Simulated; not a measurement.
**Al4Te: one candidate of a structure search**

Where does this trial cell of Al4Te go when cell and atoms are let free?

Program: an electronic-structure code. Level of theory: DFT PBE, scalar-relativistic, plane waves, PAW. These are calculated values, not measurements.

**1. The structure to begin with**

The structure is cubic, space group Pm-3m (No. 221). The conventional cell has a = 4.491 Å, b = 4.491 Å, c = 4.491 Å, α = 90.00°, β = 90.00°, γ = 90.00°. Al (site symmetry m-3m) is surrounded by 6 Al at 2.25 Å. Around Al (site symmetry 4/mmm) lie 10 Al at 2.25 to 3.18 Å and 4 Te at 3.18 Å. Te (site symmetry m-3m) has 12 Al at 3.18 Å as nearest neighbours.

Coordinates:

```
Al Te
1.0
     4.49131    0.00000    0.00000
     0.00000    4.49131    0.00000
     0.00000    0.00000    4.49131
Al Te
4 1
Direct
  0.50000 0.50000 0.50000
  0.00000 0.50000 0.50000
  0.50000 0.00000 0.50000
  0.50000 0.50000 0.00000
  0.00000 0.00000 0.00000
```

Recipe of the guess: species swapped into a database cell of Mn4N (Pm-3m, No. 221). The dimensions are guesses.

**2. Probe: one point on a coarse mesh**

Input file input.yaml:

```yaml
crystal:
  lattice:
    - [4.49130842, 0.0, 0.0]
    - [0.0, 4.49130842, 0.0]
    - [0.0, 0.0, 4.49130842]
  atoms:
    - { symbol: Al, position: [0.5, 0.5, 0.5] }
    - { symbol: Al, position: [0.0, 0.5, 0.5] }
    - { symbol: Al, position: [0.5, 0.0, 0.5] }
    - { symbol: Al, position: [0.5, 0.5, 0.0] }
    - { symbol: Te, position: [0.0, 0.0, 0.0] }
basis:
  ecutwfc: 420
kpoints:
  mp_grid: { grid: [4, 4, 4] }
hamiltonian:
  xc: pbe
scf:
  occupations: { method: gaussian, width: 0.1 }
  lower_state_search: "off"
output:
  forces: true
  stress: true
  eigenvalues: true
```

Command:

```bash
$ dft run input.yaml --threads 1 --pin off --max-ram 2560MiB --backend cpu --events-out ev --progress --plain --runs-dir out
```

Standard output, shortened:

```text
[...]
SCF converged after 6 iterations
Free energy (F): -9125.541127 eV
[...]
E sigma→0 (E₀):  -9125.535520 eV
Entropy (-TS):   -0.011215 eV (-2.243 meV/atom)
Fermi energy:    9.830862 eV
[...]
--- Forces (eV/Å), atoms counted from 1 ---
  atom   1  Al     0.00000000    -0.00000000    -0.00000000
  atom   2  Al     0.00000000    -0.00000000     0.00000000
  atom   3  Al     0.00000000    -0.00000000     0.00000000
  atom   4  Al    -0.00000000     0.00000000     0.00000000
  atom   5  Te    -0.00000000     0.00000000     0.00000000
[...]
--- Stress (GPa, compression-positive) ---
       26.885598      -0.000000       0.000000
       -0.000000      26.885598       0.000000
        0.000000      -0.000000      26.885598
  P = ⅓ Tr σ = 26.8856 GPa (268.856 kbar)
--- Band table (eV; the first three rows and the last of 10) ---
  k-point 0: bands = ["-27.6836", "-27.6836", "-27.6836", "-27.6823", "-27.6823", "-3.4791", "1.2265", "4.5827", "4.5827", "4.5827", "6.6252", "6.6252", "9.1483", "9.1483", "9.1483", "12.1453", "12.6693", "12.6693", "12.6693"]
[...]
```

Wall time 2.1 s (1 thread of Arm Neoverse V1, shared host); peak memory 0.3 GiB.

Read-out: pressure 26.9 GPa, largest force 0.00 eV/Å, gap on this mesh none (metal). A guess like this is first relaxed loosely on the coarse mesh.

(Part 1 of 3 ends here.)
